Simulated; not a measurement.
**AgF: how the settings move a single-point run**

Question: which choices in the input matter for AgF? The cell is built on a prototype (zincblende) and needn't be the phase found in nature.

Program: an electronic-structure code. Level of theory: reference: DFT, PBEsol, plane waves, PAW. These are calculated values, not measurements.

1 further run of the same task is left out (it didn't finish).

## 1. The system as given

Symmetry: F-43m, No. 216, cubic system. Conventional cell: a = 5.348 Å, b = 5.348 Å, c = 5.348 Å, α = 90.00°, β = 90.00°, γ = 90.00°. Ag (site symmetry -43m) has 4 F at 2.32 Å as nearest neighbours. Around F (site symmetry -43m) lie 4 Ag at 2.32 Å.

Structure file:

```cif
data_structure
_symmetry_space_group_name_H-M 'P 1'
_symmetry_Int_Tables_number 1
_cell_length_a 3.7819
_cell_length_b 3.7819
_cell_length_c 3.7819
_cell_angle_alpha 60.000
_cell_angle_beta 60.000
_cell_angle_gamma 60.000
_cell_volume 38.25
loop_
_atom_site_label
_atom_site_type_symbol
_atom_site_fract_x
_atom_site_fract_y
_atom_site_fract_z
_atom_site_occupancy
Ag1 Ag 0.00000 0.00000 0.00000 1
F1 F 0.25000 0.25000 0.25000 1
```

## 2. The reference run

Input file input.yaml:

```yaml
crystal:
  lattice:
    - [0.0, 2.674181476, 2.674181476]
    - [2.674181476, 0.0, 2.674181476]
    - [2.674181476, 2.674181476, 0.0]
  atoms:
    - { symbol: Ag, position: [0.0, 0.0, 0.0] }
    - { symbol: F, position: [0.25, 0.25, 0.25] }
kpoints:
  mp_grid: { grid: [6, 6, 6] }
hamiltonian:
  xc: pbesol
scf:
  occupations: { method: fermi_dirac, width: 0.02 }
  n_extra_bands: 4
output:
  forces: true
  stress: true
  eigenvalues: true
  write_density: true
  write_potential: true
  elf: true
  volumetric_format: npy
```

Run with:

```sh
$ dft run input.yaml --threads 4 --pin off --max-ram 3686MiB --backend cpu --events-out ev --progress --plain --runs-dir out
```

What it wrote:

```text
Warning: RAYON_NUM_THREADS=4 ignored (pool sized by the plan → 4); use --threads N
scf.n_extra_bands = 4 over 13 filled bands (N_el = 26.0): the run solves 17 bands
Engine: dft, x86_64-unknown-linux-gnu
Pseudopotentials: kind: paw
Pseudopotential: Ag, paw, valence charge 19, recommended cutoff 420 eV (normal), Ag.paw
Pseudopotential: F, paw, valence charge 7, recommended cutoff 420 eV (normal), F.paw
Functional definition: PBEsol
  exchange = pbesol_x
  correlation = pbesol_c
Crystal: 2 atoms, lattice volume = 38.247 Å³
Basis set: ecut = 420 eV, 725 PW (Γ), exchange–correlation on 54×54×54 points (8 copies of the dense FFT grid, shifted against one another)
Bands: 17, of which v1, the nominal top of the filled ones, is band 13 counted from 1 (12 counted from 0)
Symmetry: 24 space group operations
Space group: F-43m (ITA 216), of the structure as read, at distance tolerance 3.4e-5 Å
k-points: 16 of 216 (time reversal used)
Non-local potential: Ag, projectors of the file, l = 0: 3, l = 1: 2, l = 2: 2, l = 3: 1
Non-local potential: F, projectors of the file, l = 0: 2, l = 1: 2, l = 2: 1
PAW form: soft (Blöchl's): semilocal exchange-correlation on the pseudo side does not see the compensation charge
PAW frozen core: Ag, regenerated for the run's functional, and the local potential with it (the file was generated under x = pbe(κ = 0.804, μ = 0.2195149727645171), c = pbe(β = 0.06672455060314922))
PAW frozen core: F, regenerated for the run's functional, and the local potential with it (the file was generated under x = pbe(κ = 0.804, μ = 0.2195149727645171), c = pbe(β = 0.06672455060314922))
PAW one-centre angular grid: Ag, 590 points (default); XC on 64 Gauss nodes
PAW one-centre angular grid: F, 110 points (default); XC on 64 Gauss nodes
Initial density: superposition of atomic densities (neutral atoms: chi_scale 0, normalization atom), corrected by the library's trained network
Initial wavefunctions: pseudopotential atomic-orbital guess
Functional: x = pbesol(κ = 0.804, μ = 0.12345679012345678), c = pbesol(β = 0.046)
SCF iter   1: F=—  HF=-8321.337815 eV  |F-HF|=—  |Δ(HF+E_count)|=         —  Δρ=1.29e-2  dr2=4.47e-2  ethr=1.77e-3  ⟨swp⟩=5.0  Hψ=1234  notcnv=0
preconditioner: auto → none  [insulator: Δε(μ)=0.715 eV  Ē_g=12.698 eV  σ=0.020 eV  W_gap=0.76  n_scr=14 (ndim 8)  ℏωp=25.5 eV  f_vac=0.236  D(μ)=0.38/eV (n_scr^D=0)  ε∞_Penn≈5.0]
SCF iter   2: F=—  HF=-8321.333445 eV  |F-HF|=—  |Δ(HF+E_count)|=   4.37e-3  Δρ=9.74e-3  dr2=2.45e-2  ethr=1.72e-4  ⟨swp⟩=2.0  Hψ=608  notcnv=0
SCF iter   3: F=—  HF=-8321.327174 eV  |F-HF|=—  |Δ(HF+E_count)|=   6.27e-3  Δρ=8.13e-4  dr2=1.17e-4  ethr=9.41e-5  ⟨swp⟩=2.0  Hψ=477  notcnv=0
SCF iter   4: F=—  HF=-8321.327195 eV  |F-HF|=—  |Δ(HF+E_count)|=   2.03e-5  Δρ=4.10e-4  dr2=2.29e-5  ethr=4.51e-7  ⟨swp⟩=2.4  Hψ=400  notcnv=0
SCF iter   5: F=—  HF=-8321.327234 eV  |F-HF|=—  |Δ(HF+E_count)|=   3.96e-5  Δρ=2.02e-5  dr2=1.35e-7  ethr=8.81e-8  ⟨swp⟩=2.2  Hψ=400  notcnv=0
SCF iter   6: F=-8321.327234 eV  HF=-8321.327234 eV  |F-HF|=9.15e-9  |Δ(HF+E_count)|=   1.00e-7  Δρ=4.15e-6  dr2=3.38e-9  ethr=3.85e-10  ⟨swp⟩=8.6  Hψ=1714  notcnv=0
SCF 1 converged in 6 iterations: F = -8321.327234 eV  dr2 = 3.38e-9
SCF converged after 6 iterations
Free energy (F): -8321.327234 eV
Harris-Foulkes:  -8321.327234 eV  (|F-HF|=9.15e-9)
Internal energy: -8321.326623 eV  (E = F + TS)
E sigma→0 (E₀):  -8321.326928 eV
Entropy (-TS):   -0.000612 eV (-0.306 meV/atom)
Fermi energy:    5.792726 eV
--- Per-component energies (eV) ---
  E_band       = -420.488065
  E_kinetic    = 733.056603
  E_local      = -3714.191701  (includes V_loc(G=0)·N_el)
  E_nonlocal   = 161.448153
  E_hartree    = 1606.582436
  E_xc         = -258.863390
  E_vxc        = -331.103401  (∫ρ·V_xc dr)
  E_paw        = -4032.039886  (= ΣΔE_a)
  E_vpaw       = -482.865631  (= ΣTr[D̂ρ^β])
  E_aug_tail   = 0.002388  (compensation charges beyond the density's cutoff)
  E_ewald      = -2817.686406
  E_core_change = 0.365182  (= ΣΔE_core)
  E_smearing   = -0.000612  (= −TS)
  E_closure    = 0.000000  (closes the sum)
  Σ components = -8321.327234   (vs F -8321.327234, Δ=0.00e0)
--- Forces (eV/Å), atoms counted from 1 ---
  atom   1  Ag    -0.00000000     0.00000000     0.00000000
  atom   2  F      0.00000000    -0.00000000     0.00000000
  max |Σ_I F_I| component: 7.40e-17 eV/Å
--- Stress (GPa, compression-positive) ---
       -0.741166      -0.000000      -0.000000
       -0.000000      -0.741166       0.000000
       -0.000000       0.000000      -0.741166
  P = ⅓ Tr σ = -0.7412 GPa (-7.412 kbar)
--- Band table (eV; the first three rows and the last of 16) ---
  k-point 0: bands = ["-83.0364", "-46.6067", "-46.6067", "-46.6067", "-16.0994", "1.3830", "1.3830", "1.3830", "4.3901", "4.3901", "5.7069", "5.7681", "5.7681", "5.7681", "18.7131", "18.7131", "18.7131"]
  k-point 1: bands = ["-83.0363", "-46.6081", "-46.6069", "-46.6069", "-16.0832", "1.3099", "1.4346", "1.4346", "4.3759", "4.3759", "5.3498", "5.7116", "5.7116", "6.5582", "16.4608", "18.7042", "18.7042"]
  k-point 2: bands = ["-83.0362", "-46.6108", "-46.6074", "-46.6074", "-16.0510", "1.3054", "1.5302", "1.5302", "4.4144", "4.4144", "4.7262", "5.5391", "5.5391", "8.3130", "13.3995", "18.5111", "18.5111"]
  k-point 15: bands = ["-83.0361", "-46.6114", "-46.6096", "-46.6088", "-16.0147", "1.2949", "1.7081", "1.8632", "4.2934", "4.3652", "4.6093", "4.7990", "5.2686", "12.1678", "12.2182", "14.8432", "15.3293"]
```

Wall time 1.9 s (4 threads of AMD EPYC, shared host); peak memory 0.44 GiB.

## 3. Changing settings: ecutwfc 750

input.yaml, as its differences from that of step 2:

```diff
@@ -19,5 +19,3 @@
   eigenvalues: true
-  write_density: true
-  write_potential: true
-  elf: true
-  volumetric_format: npy
+basis:
+  ecutwfc: 750
```

Run with:

```sh
$ dft run input.yaml --threads 4 --pin off --max-ram 3686MiB --backend cpu --events-out ev --progress --plain --runs-dir out
```

What it wrote:

```text
Warning: RAYON_NUM_THREADS=4 ignored (pool sized by the plan → 4); use --threads N
scf.n_extra_bands = 4 over 13 filled bands (N_el = 26.0): the run solves 17 bands
[... 7 set-up lines as earlier in the session ...]
Crystal: 2 atoms, lattice volume = 38.247 Å³
Basis set: ecut = 750 eV, 1807 PW (Γ), exchange–correlation on 72×72×72 points (8 copies of the dense FFT grid, shifted against one another)
Bands: 17, of which v1, the nominal top of the filled ones, is band 13 counted from 1 (12 counted from 0)
[... 2 set-up lines as earlier in the session ...]
k-points: 16 of 216 (time reversal used)
[... 10 set-up lines as earlier in the session ...]
SCF iter   1: F=—  HF=-8321.345758 eV  |F-HF|=—  |Δ(HF+E_count)|=         —  Δρ=1.27e-2  dr2=4.38e-2  ethr=1.77e-3  ⟨swp⟩=5.1  Hψ=1243  notcnv=0
preconditioner: auto → none  [insulator: Δε(μ)=0.716 eV  Ē_g=12.698 eV  σ=0.020 eV  W_gap=0.76  n_scr=14 (ndim 8)  ℏωp=25.5 eV  f_vac=0.237  D(μ)=0.38/eV (n_scr^D=0)  ε∞_Penn≈5.0]
SCF iter   2: F=—  HF=-8321.341456 eV  |F-HF|=—  |Δ(HF+E_count)|=   4.30e-3  Δρ=9.66e-3  dr2=2.36e-2  ethr=1.68e-4  ⟨swp⟩=2.4  Hψ=619  notcnv=0
SCF iter   3: F=—  HF=-8321.335397 eV  |F-HF|=—  |Δ(HF+E_count)|=   6.06e-3  Δρ=8.74e-4  dr2=1.32e-4  ethr=9.06e-5  ⟨swp⟩=2.1  Hψ=479  notcnv=0
SCF iter   4: F=—  HF=-8321.335417 eV  |F-HF|=—  |Δ(HF+E_count)|=   2.02e-5  Δρ=4.55e-4  dr2=2.38e-5  ethr=5.06e-7  ⟨swp⟩=2.1  Hψ=398  notcnv=0
SCF iter   5: F=—  HF=-8321.335452 eV  |F-HF|=—  |Δ(HF+E_count)|=   3.52e-5  Δρ=2.25e-5  dr2=1.41e-7  ethr=9.15e-8  ⟨swp⟩=2.2  Hψ=410  notcnv=0
SCF iter   6: F=-8321.335452 eV  HF=-8321.335452 eV  |F-HF|=1.35e-8  |Δ(HF+E_count)|=   1.39e-7  Δρ=4.62e-6  dr2=3.18e-9  ethr=3.85e-10  ⟨swp⟩=5.1  Hψ=1143  notcnv=0
SCF 1 converged in 6 iterations: F = -8321.335452 eV  dr2 = 3.18e-9
SCF converged after 6 iterations
Free energy (F): -8321.335452 eV
Harris-Foulkes:  -8321.335452 eV  (|F-HF|=1.35e-8)
Internal energy: -8321.334840 eV  (E = F + TS)
E sigma→0 (E₀):  -8321.335146 eV
Entropy (-TS):   -0.000612 eV (-0.306 meV/atom)
Fermi energy:    5.791869 eV
--- Per-component energies (eV) ---
  E_band       = -420.514191
  E_kinetic    = 732.963342
  E_local      = -3714.236448  (includes V_loc(G=0)·N_el)
  E_nonlocal   = 161.610145
  E_hartree    = 1606.632533
  E_xc         = -258.833164
  E_vxc        = -331.064005  (∫ρ·V_xc dr)
  E_paw        = -4032.150077  (= ΣΔE_a)
  E_vpaw       = -483.052703  (= ΣTr[D̂ρ^β])
  E_aug_tail   = 0.000054  (compensation charges beyond the density's cutoff)
  E_ewald      = -2817.686406
  E_core_change = 0.365182  (= ΣΔE_core)
  E_smearing   = -0.000612  (= −TS)
  E_closure    = 0.000000  (closes the sum)
  Σ components = -8321.335452   (vs F -8321.335452, Δ=0.00e0)
--- Forces (eV/Å), atoms counted from 1 ---
  atom   1  Ag    -0.00000000     0.00000000     0.00000000
  atom   2  F      0.00000000    -0.00000000     0.00000000
  max |Σ_I F_I| component: 8.79e-17 eV/Å
--- Stress (GPa, compression-positive) ---
       -0.747277      -0.000000      -0.000000
       -0.000000      -0.747277       0.000000
       -0.000000       0.000000      -0.747277
  P = ⅓ Tr σ = -0.7473 GPa (-7.473 kbar)
--- Band table (eV; the first three rows and the last of 16) ---
  k-point 0: bands = ["-83.0401", "-46.6090", "-46.6090", "-46.6090", "-16.0978", "1.3827", "1.3827", "1.3827", "4.3891", "4.3891", "5.7067", "5.7672", "5.7672", "5.7672", "18.7127", "18.7127", "18.7127"]
  k-point 1: bands = ["-83.0400", "-46.6103", "-46.6092", "-46.6092", "-16.0815", "1.3100", "1.4345", "1.4345", "4.3750", "4.3750", "5.3491", "5.7108", "5.7108", "6.5581", "16.4604", "18.7038", "18.7038"]
  k-point 2: bands = ["-83.0399", "-46.6131", "-46.6096", "-46.6096", "-16.0493", "1.3055", "1.5302", "1.5302", "4.4134", "4.4134", "4.7254", "5.5384", "5.5384", "8.3130", "13.3992", "18.5107", "18.5107"]
  k-point 15: bands = ["-83.0398", "-46.6137", "-46.6119", "-46.6111", "-16.0131", "1.2949", "1.7084", "1.8632", "4.2925", "4.3643", "4.6083", "4.7981", "5.2679", "12.1673", "12.2184", "14.8427", "15.3289"]
```

Run time: 2.3 s. Hardware: 4 threads of AMD EPYC, shared host; peak memory 0.49 GiB.

Changing the cutoff moves the energy by -4.1 meV/atom. More plane waves (750 against 420 eV) lower the energy, so the reference carries about that much basis error.

## 4. Changing settings: symmetry.detect false

input.yaml, as its differences from that of step 2:

```diff
@@ -8,2 +8,3 @@
     - { symbol: F, position: [0.25, 0.25, 0.25] }
+  symmetry: { detect: false }
 kpoints:
@@ -19,5 +20 @@
   eigenvalues: true
-  write_density: true
-  write_potential: true
-  elf: true
-  volumetric_format: npy
```

Run with:

```sh
$ dft run input.yaml --threads 4 --pin off --max-ram 3686MiB --backend cpu --events-out ev --progress --plain --runs-dir out
```

What it wrote:

```text
Warning: RAYON_NUM_THREADS=4 ignored (pool sized by the plan → 4); use --threads N
scf.n_extra_bands = 4 over 13 filled bands (N_el = 26.0): the run solves 17 bands
[... 7 set-up lines as earlier in the session ...]
Crystal: 2 atoms, lattice volume = 38.247 Å³
Basis set: ecut = 420 eV, 725 PW (Γ), exchange–correlation on 54×54×54 points (8 copies of the dense FFT grid, shifted against one another)
Bands: 17, of which v1, the nominal top of the filled ones, is band 13 counted from 1 (12 counted from 0)
Symmetry: 1 space group operations
k-points: 112 of 216 (time reversal used)
[... 10 set-up lines as earlier in the session ...]
SCF iter   1: F=—  HF=-8321.337793 eV  |F-HF|=—  |Δ(HF+E_count)|=         —  Δρ=1.29e-2  dr2=4.47e-2  ethr=1.77e-3  ⟨swp⟩=5.2  Hψ=8650  notcnv=0
preconditioner: auto → none  [insulator: Δε(μ)=0.715 eV  Ē_g=12.698 eV  σ=0.020 eV  W_gap=0.76  n_scr=14 (ndim 8)  ℏωp=25.5 eV  f_vac=0.236  D(μ)=0.38/eV (n_scr^D=0)  ε∞_Penn≈5.0]
SCF iter   2: F=—  HF=-8321.333459 eV  |F-HF|=—  |Δ(HF+E_count)|=   4.33e-3  Δρ=9.74e-3  dr2=2.45e-2  ethr=1.72e-4  ⟨swp⟩=2.0  Hψ=4256  notcnv=0
SCF iter   3: F=—  HF=-8321.327196 eV  |F-HF|=—  |Δ(HF+E_count)|=   6.26e-3  Δρ=8.14e-4  dr2=1.18e-4  ethr=9.41e-5  ⟨swp⟩=2.0  Hψ=3357  notcnv=0
SCF iter   4: F=—  HF=-8321.327221 eV  |F-HF|=—  |Δ(HF+E_count)|=   2.50e-5  Δρ=4.11e-4  dr2=2.30e-5  ethr=4.52e-7  ⟨swp⟩=2.4  Hψ=2869  notcnv=0
SCF iter   5: F=—  HF=-8321.327234 eV  |F-HF|=—  |Δ(HF+E_count)|=   1.36e-5  Δρ=2.01e-5  dr2=1.33e-7  ethr=8.83e-8  ⟨swp⟩=2.3  Hψ=2782  notcnv=0
SCF iter   6: F=-8321.327234 eV  HF=-8321.327234 eV  |F-HF|=9.22e-9  |Δ(HF+E_count)|=   1.01e-7  Δρ=4.14e-6  dr2=3.37e-9  ethr=3.85e-10  ⟨swp⟩=5.0  Hψ=7927  notcnv=0
SCF 1 converged in 6 iterations: F = -8321.327234 eV  dr2 = 3.37e-9
SCF converged after 6 iterations
Free energy (F): -8321.327234 eV
Harris-Foulkes:  -8321.327234 eV  (|F-HF|=9.22e-9)
Internal energy: -8321.326623 eV  (E = F + TS)
E sigma→0 (E₀):  -8321.326928 eV
Entropy (-TS):   -0.000612 eV (-0.306 meV/atom)
Fermi energy:    5.792726 eV
--- Per-component energies (eV) ---
  E_band       = -420.488056
  E_kinetic    = 733.056601
  E_local      = -3714.191687  (includes V_loc(G=0)·N_el)
  E_nonlocal   = 161.448149
  E_hartree    = 1606.582425
  E_xc         = -258.863390
  E_vxc        = -331.103401  (∫ρ·V_xc dr)
  E_paw        = -4032.039884  (= ΣΔE_a)
  E_vpaw       = -482.865632  (= ΣTr[D̂ρ^β])
  E_aug_tail   = 0.002388  (compensation charges beyond the density's cutoff)
  E_ewald      = -2817.686406
  E_core_change = 0.365182  (= ΣΔE_core)
  E_smearing   = -0.000612  (= −TS)
  E_closure    = 0.000000  (closes the sum)
  Σ components = -8321.327234   (vs F -8321.327234, Δ=0.00e0)
--- Forces (eV/Å), atoms counted from 1 ---
  atom   1  Ag    -0.00000074    -0.00000056     0.00000008
  atom   2  F     -0.00000017     0.00000025     0.00000012
  max |Σ_I F_I| component: 9.05e-7 eV/Å
--- Stress (GPa, compression-positive) ---
       -0.741166       0.000000      -0.000000
        0.000000      -0.741166      -0.000000
       -0.000000      -0.000000      -0.741166
  P = ⅓ Tr σ = -0.7412 GPa (-7.412 kbar)
--- Band table (eV; the first three rows and the last of 112) ---
  k-point 0: bands = ["-83.0364", "-46.6067", "-46.6067", "-46.6067", "-16.0994", "1.3830", "1.3830", "1.3830", "4.3901", "4.3901", "5.7069", "5.7681", "5.7681", "5.7681", "18.7131", "18.7131", "18.7131"]
  k-point 1: bands = ["-83.0363", "-46.6081", "-46.6069", "-46.6069", "-16.0832", "1.3099", "1.4346", "1.4346", "4.3759", "4.3759", "5.3498", "5.7116", "5.7116", "6.5582", "16.4608", "18.7042", "18.7042"]
  k-point 2: bands = ["-83.0362", "-46.6108", "-46.6074", "-46.6074", "-16.0510", "1.3054", "1.5302", "1.5302", "4.4144", "4.4144", "4.7262", "5.5391", "5.5391", "8.3130", "13.3995", "18.5111", "18.5111"]
  k-point 111: bands = ["-83.0362", "-46.6122", "-46.6076", "-46.6076", "-16.0351", "1.3740", "1.5729", "1.5729", "4.3748", "4.4844", "4.4844", "5.4066", "5.4066", "10.1645", "11.1854", "18.3473", "18.3473"]
```

Wall time 4.7 s (4 threads of AMD EPYC, shared host); peak memory 0.51 GiB.

Energy and cycle count are those of the reference, so the change (use of symmetry) left the result and the number of cycles as they were.

## 5. Changing settings: mixing.beta 0.05

input.yaml, as its differences from that of step 2:

```diff
@@ -15,2 +15,4 @@
   n_extra_bands: 4
+  mixing: { beta: 0.05 }
+  max_iter: 77
 output:
@@ -19,5 +21 @@
   eigenvalues: true
-  write_density: true
-  write_potential: true
-  elf: true
-  volumetric_format: npy
```

Run with:

```sh
$ dft run input.yaml --threads 4 --pin off --max-ram 3686MiB --backend cpu --events-out ev --progress --plain --runs-dir out
```

What it wrote:

```text
Warning: RAYON_NUM_THREADS=4 ignored (pool sized by the plan → 4); use --threads N
scf.n_extra_bands = 4 over 13 filled bands (N_el = 26.0): the run solves 17 bands
[... 7 set-up lines as earlier in the session ...]
Crystal: 2 atoms, lattice volume = 38.247 Å³
Basis set: ecut = 420 eV, 725 PW (Γ), exchange–correlation on 54×54×54 points (8 copies of the dense FFT grid, shifted against one another)
Bands: 17, of which v1, the nominal top of the filled ones, is band 13 counted from 1 (12 counted from 0)
[... 2 set-up lines as earlier in the session ...]
k-points: 16 of 216 (time reversal used)
[... 10 set-up lines as earlier in the session ...]
SCF iter   1: F=—  HF=-8321.337815 eV  |F-HF|=—  |Δ(HF+E_count)|=         —  Δρ=1.29e-2  dr2=4.47e-2  ethr=1.77e-3  ⟨swp⟩=5.0  Hψ=1234  notcnv=0
preconditioner: auto → none  [insulator: Δε(μ)=0.715 eV  Ē_g=12.698 eV  σ=0.020 eV  W_gap=0.76  n_scr=14 (ndim 8)  ℏωp=25.5 eV  f_vac=0.236  D(μ)=0.38/eV (n_scr^D=0)  ε∞_Penn≈5.0]
SCF iter   2: F=—  HF=-8321.334767 eV  |F-HF|=—  |Δ(HF+E_count)|=   3.05e-3  Δρ=1.08e-2  dr2=3.12e-2  ethr=1.72e-4  ⟨swp⟩=1.0  Hψ=400  notcnv=0
SCF iter   3: F=—  HF=-8321.327167 eV  |F-HF|=—  |Δ(HF+E_count)|=   7.60e-3  Δρ=1.13e-3  dr2=2.69e-4  ethr=1.20e-4  ⟨swp⟩=2.0  Hψ=477  notcnv=0
SCF iter   4: F=—  HF=-8321.327157 eV  |F-HF|=—  |Δ(HF+E_count)|=   9.17e-6  Δρ=6.77e-4  dr2=6.97e-5  ethr=1.04e-6  ⟨swp⟩=2.6  Hψ=399  notcnv=0
SCF iter   5: F=—  HF=-8321.327219 eV  |F-HF|=—  |Δ(HF+E_count)|=   6.18e-5  Δρ=3.17e-4  dr2=1.38e-5  ethr=2.68e-7  ⟨swp⟩=1.1  Hψ=273  notcnv=0
SCF iter   6: F=-8321.327234 eV  HF=-8321.327234 eV  |F-HF|=1.49e-7  |Δ(HF+E_count)|=   1.49e-5  Δρ=1.81e-5  dr2=6.31e-8  ethr=3.85e-10  ⟨swp⟩=4.2  Hψ=1399  notcnv=0
SCF 1 converged in 6 iterations: F = -8321.327234 eV  dr2 = 6.31e-8
SCF converged after 6 iterations
Free energy (F): -8321.327234 eV
Harris-Foulkes:  -8321.327234 eV  (|F-HF|=1.49e-7)
Internal energy: -8321.326623 eV  (E = F + TS)
E sigma→0 (E₀):  -8321.326928 eV
Entropy (-TS):   -0.000612 eV (-0.306 meV/atom)
Fermi energy:    5.792665 eV
--- Per-component energies (eV) ---
  E_band       = -420.489412
  E_kinetic    = 733.056777
  E_local      = -3714.193268  (includes V_loc(G=0)·N_el)
  E_nonlocal   = 161.448308
  E_hartree    = 1606.583864
  E_xc         = -258.863423
  E_vxc        = -331.103441  (∫ρ·V_xc dr)
  E_paw        = -4032.040044  (= ΣΔE_a)
  E_vpaw       = -482.865729  (= ΣTr[D̂ρ^β])
  E_aug_tail   = 0.002388  (compensation charges beyond the density's cutoff)
  E_ewald      = -2817.686406
  E_core_change = 0.365182  (= ΣΔE_core)
  E_smearing   = -0.000612  (= −TS)
  E_closure    = -0.000000  (closes the sum)
  Σ components = -8321.327234   (vs F -8321.327234, Δ=0.00e0)
--- Forces (eV/Å), atoms counted from 1 ---
  atom   1  Ag    -0.00000000     0.00000000    -0.00000000
  atom   2  F      0.00000000    -0.00000000     0.00000000
  max |Σ_I F_I| component: 9.71e-17 eV/Å
--- Stress (GPa, compression-positive) ---
       -0.741319      -0.000000       0.000000
        0.000000      -0.741319       0.000000
       -0.000000       0.000000      -0.741319
  P = ⅓ Tr σ = -0.7413 GPa (-7.413 kbar)
--- Band table (eV; the first three rows and the last of 16) ---
  k-point 0: bands = ["-83.0365", "-46.6067", "-46.6067", "-46.6067", "-16.0994", "1.3829", "1.3829", "1.3829", "4.3900", "4.3900", "5.7069", "5.7681", "5.7681", "5.7681", "18.7131", "18.7131", "18.7131"]
  k-point 1: bands = ["-83.0364", "-46.6081", "-46.6070", "-46.6070", "-16.0831", "1.3099", "1.4346", "1.4346", "4.3759", "4.3759", "5.3498", "5.7115", "5.7115", "6.5582", "16.4609", "18.7042", "18.7042"]
  k-point 2: bands = ["-83.0363", "-46.6109", "-46.6074", "-46.6074", "-16.0510", "1.3055", "1.5302", "1.5302", "4.4143", "4.4143", "4.7261", "5.5390", "5.5390", "8.3131", "13.3996", "18.5111", "18.5111"]
  k-point 15: bands = ["-83.0362", "-46.6115", "-46.6097", "-46.6089", "-16.0147", "1.2949", "1.7081", "1.8632", "4.2933", "4.3651", "4.6092", "4.7989", "5.2686", "12.1678", "12.2181", "14.8436", "15.3293"]
```

It took 1.3 s on 4 threads of AMD EPYC, shared host; peak memory 0.42 GiB.

Energy and cycle count are those of the reference, so the change (mixing) left the result and the number of cycles as they were.

(Continued in part 2 of 2.)
